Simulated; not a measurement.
# C₃HBr: geometry optimisation

Aim: relax C₃HBr at this level.

Program: an electronic-structure code. Level of theory: RKS B3LYP-D4/def2-SVP. These are calculated values, not measurements.

## (1) Starting geometry

5 atoms, charge 0, spin multiplicity 1.

Atoms are counted from 1 here; the program's logs count them from 0.

Bond lengths: Br1–C2 1.846 Å, C2–C3 1.425 Å, C2–C4 1.338 Å, C3–C4 1.437 Å, C4–H5 1.099 Å. Angles: Br1–C2–C3 146.8°, Br1–C2–C4 150.6°, C3–C2–C4 62.6°, C2–C3–C4 55.7°, C2–C4–C3 61.7°, C2–C4–H5 151.9°, C3–C4–H5 146.4°.

Geometry (Å):

```xyz
5
C3HBr
Br   -2.13529    0.13573    0.89138
C    -0.51215    0.16995    0.01348
C     0.23564    0.66732   -1.09335
C     0.76721   -0.20921   -0.08630
H     1.64459   -0.76380    0.27478
```

## (2) Relaxation

File input.yaml:

```yaml
crystal:
  periodic: [false, false, false]
  atoms:
    - { symbol: Br, position_ang: [-2.135285, 0.13573, 0.891381] }
    - { symbol: C, position_ang: [-0.512151, 0.169955, 0.01348] }
    - { symbol: C, position_ang: [0.235639, 0.667324, -1.093347] }
    - { symbol: C, position_ang: [0.767206, -0.209212, -0.086303] }
    - { symbol: H, position_ang: [1.64459, -0.763797, 0.274779] }
basis:
  gaussian: { orbitals: def2-SVP }
hamiltonian:
  xc: { name: B3LYP }
  dispersion: d4
output:
  forces: true
relax:
  f_tol: 0.003
  max_steps: 120
```

Launch:

```sh
$ dft run input.yaml --threads 1 --pin off --max-ram 2560MiB --backend cpu --events-out ev --progress --plain --runs-dir out
```

The log of the run:

```text
Warning: RAYON_NUM_THREADS=1 ignored (pool sized by the plan → 1); use --threads N
The last accepted step is kept in <dir> (removed where the run ends without a failure and the disk answers)
Engine: dft, x86_64-unknown-linux-gnu
Functional definition: B3LYP
  parameter a0 = 0.2
  parameter ax = 0.72
  parameter ac = 0.81
  exchange = (1 - a0 - ax)*slater_x + ax*b88_x + a0*exact_x
  correlation = (1 - ac)*vwn_rpa_c + ac*lyp_c
881 factors; integrals over basis functions are off by at most 2.7e-4 eV
mean field evaluation 1: about -73154.5541 eV, gradient 3.9e1 eV
mean field evaluation 2: about -73149.7496 eV, gradient 5.6e1 eV
mean field evaluation 4: about -73158.8116 eV, gradient 5.6e0 eV
mean field evaluation 8: about -73158.9098 eV, gradient 5.9e-2 eV
mean field -73158.90978572 eV, -2688.5403457349 hartree, gradient 2.5e-5 eV, S^2 0.000000; 0 other end points of the search recorded, 0 dependent functions left out
the calculation of the forces begins
reference -73158.90998347 eV, -2688.5403530025 hartree; 27, 27 occupied and 52, 52 virtual orbitals, 881 factors
relax step   1: F+E_penalty+E_count = -73159.09235910 eV  Δ(F+E_penalty+E_count) = +0.000e0 eV  max|allowed force component| = 7.099e-1 eV/Å  Δτ_max = 0.0000 Å  (26 SCF iters, accepted)
these checks for a lower state are left out or cut short: starts, cluster_reference, orbital_swaps, neighbouring_geometries, increment
881 factors; integrals over basis functions are off by at most 2.6e-4 eV
mean field evaluation 16: about -73158.8915 eV, gradient 6.3e-1 eV
mean field -73158.91644377 eV, -2688.5405904140 hartree, gradient 2.3e-5 eV, S^2 0.000000; 0 other end points of the search recorded, 0 dependent functions left out
the calculation of the forces begins
reference -73158.91664119 eV, -2688.5405976691 hartree; 27, 27 occupied and 52, 52 virtual orbitals, 881 factors
relax step   2: F+E_penalty+E_count = -73159.09932168 eV  Δ(F+E_penalty+E_count) = -6.963e-3 eV  max|allowed force component| = 2.418e-1 eV/Å  Δτ_max = 0.0103 Å  (32 SCF iters, accepted)
these checks for a lower state are left out or cut short: starts, cluster_reference, orbital_swaps, neighbouring_geometries, increment
881 factors; integrals over basis functions are off by at most 2.6e-4 eV
mean field -73158.91737601 eV, -2688.5406246732 hartree, gradient 1.3e-5 eV, S^2 0.000000; 0 other end points of the search recorded, 0 dependent functions left out
the calculation of the forces begins
reference -73158.91757335 eV, -2688.5406319252 hartree; 27, 27 occupied and 52, 52 virtual orbitals, 881 factors
relax step   3: F+E_penalty+E_count = -73159.10038400 eV  Δ(F+E_penalty+E_count) = -1.062e-3 eV  max|allowed force component| = 1.981e-2 eV/Å  Δτ_max = 0.0038 Å  (26 SCF iters, accepted)
these checks for a lower state are left out or cut short: starts, cluster_reference, orbital_swaps, neighbouring_geometries, increment
881 factors; integrals over basis functions are off by at most 2.6e-4 eV
mean field evaluation 32: about -73158.9174 eV, gradient 2.5e-5 eV
mean field -73158.91739790 eV, -2688.5406254775 hartree, gradient 2.5e-5 eV, S^2 0.000000; 0 other end points of the search recorded, 0 dependent functions left out
the calculation of the forces begins
reference -73158.91759526 eV, -2688.5406327303 hartree; 27, 27 occupied and 52, 52 virtual orbitals, 881 factors
relax step   4: F+E_penalty+E_count = -73159.10039380 eV  Δ(F+E_penalty+E_count) = -9.801e-6 eV  max|allowed force component| = 6.536e-3 eV/Å  Δτ_max = 0.0003 Å  (19 SCF iters, accepted)
these checks for a lower state are left out or cut short: starts, cluster_reference, orbital_swaps, neighbouring_geometries, increment
881 factors; integrals over basis functions are off by at most 2.6e-4 eV
mean field -73158.91740789 eV, -2688.5406258449 hartree, gradient 1.8e-5 eV, S^2 0.000000; 0 other end points of the search recorded, 0 dependent functions left out
the calculation of the forces begins
reference -73158.91760527 eV, -2688.5406330981 hartree; 27, 27 occupied and 52, 52 virtual orbitals, 881 factors
relax step   5: F+E_penalty+E_count = -73159.10039556 eV  Δ(F+E_penalty+E_count) = -1.762e-6 eV  max|allowed force component| = 2.615e-3 eV/Å  Δτ_max = 0.0002 Å  (19 SCF iters, accepted)
881 factors; integrals over basis functions are off by at most 2.6e-4 eV
mean field -73158.91740789 eV, -2688.5406258449 hartree, gradient 1.8e-5 eV, S^2 0.000000; 1 other end points of the search recorded, 0 dependent functions left out
the calculation of the forces begins
reference -73158.91760527 eV, -2688.5406330981 hartree; 27, 27 occupied and 52, 52 virtual orbitals, 881 factors
Total energy: -73159.10059293 eV, -2688.5473577708 hartree
Atom 0 at    -2.127055     0.132701     0.891618 Å, force     0.000052    -0.000122     0.000151 eV/Å
Atom 1 at    -0.505511     0.170818     0.008795 Å, force     0.000912     0.000358    -0.000987 eV/Å
Atom 2 at     0.237192     0.663256    -1.088188 Å, force    -0.000487     0.000852    -0.000994 eV/Å
Atom 3 at     0.763637    -0.207484    -0.087017 Å, force    -0.000565    -0.001596     0.002615 eV/Å
Atom 4 at     1.631736    -0.759292     0.274782 Å, force     0.000088     0.000508    -0.000785 eV/Å
Dipole moment:     0.038957    -0.365148     0.512596 e Å
```

Wall time 37 s (1 thread of Intel Xeon at 2.50GHz (Skylake/Cascade Lake), shared host); peak memory 0.17 GiB.

Energy and force along the way:

```tsv
step	energy from step 1 (eV)	largest force component (eV/Å)
1	0.0000	0.7099
2	-0.0070	0.2418
3	-0.0080	0.0198
4	-0.0080	0.0065
5	-0.0080	0.0026
```

Bond lengths before and after, largest changes first:

```tsv
bond	before (Å)	after (Å)	change (Å)
C2–C3	1.425	1.413	-0.012
C2–C4	1.338	1.328	-0.010
C3–C4	1.437	1.427	-0.010
C4–H5	1.099	1.090	-0.009
Br1–C2	1.846	1.847	+0.001
```

## (3) Summary of results

```
             quantity      value
        energy gained  0.0080 eV
root mean square move    0.009 Å
        dipole moment     3.03 D
```

Bond lengths: Br1–C2 1.847 Å, C2–C3 1.413 Å, C2–C4 1.328 Å, C3–C4 1.427 Å, C4–H5 1.090 Å. Angles: Br1–C2–C3 147.1°, Br1–C2–C4 150.2°, C3–C2–C4 62.7°, C2–C3–C4 55.7°, C2–C4–C3 61.6°, C2–C4–H5 151.8°, C3–C4–H5 146.6°. No frequencies were computed here.
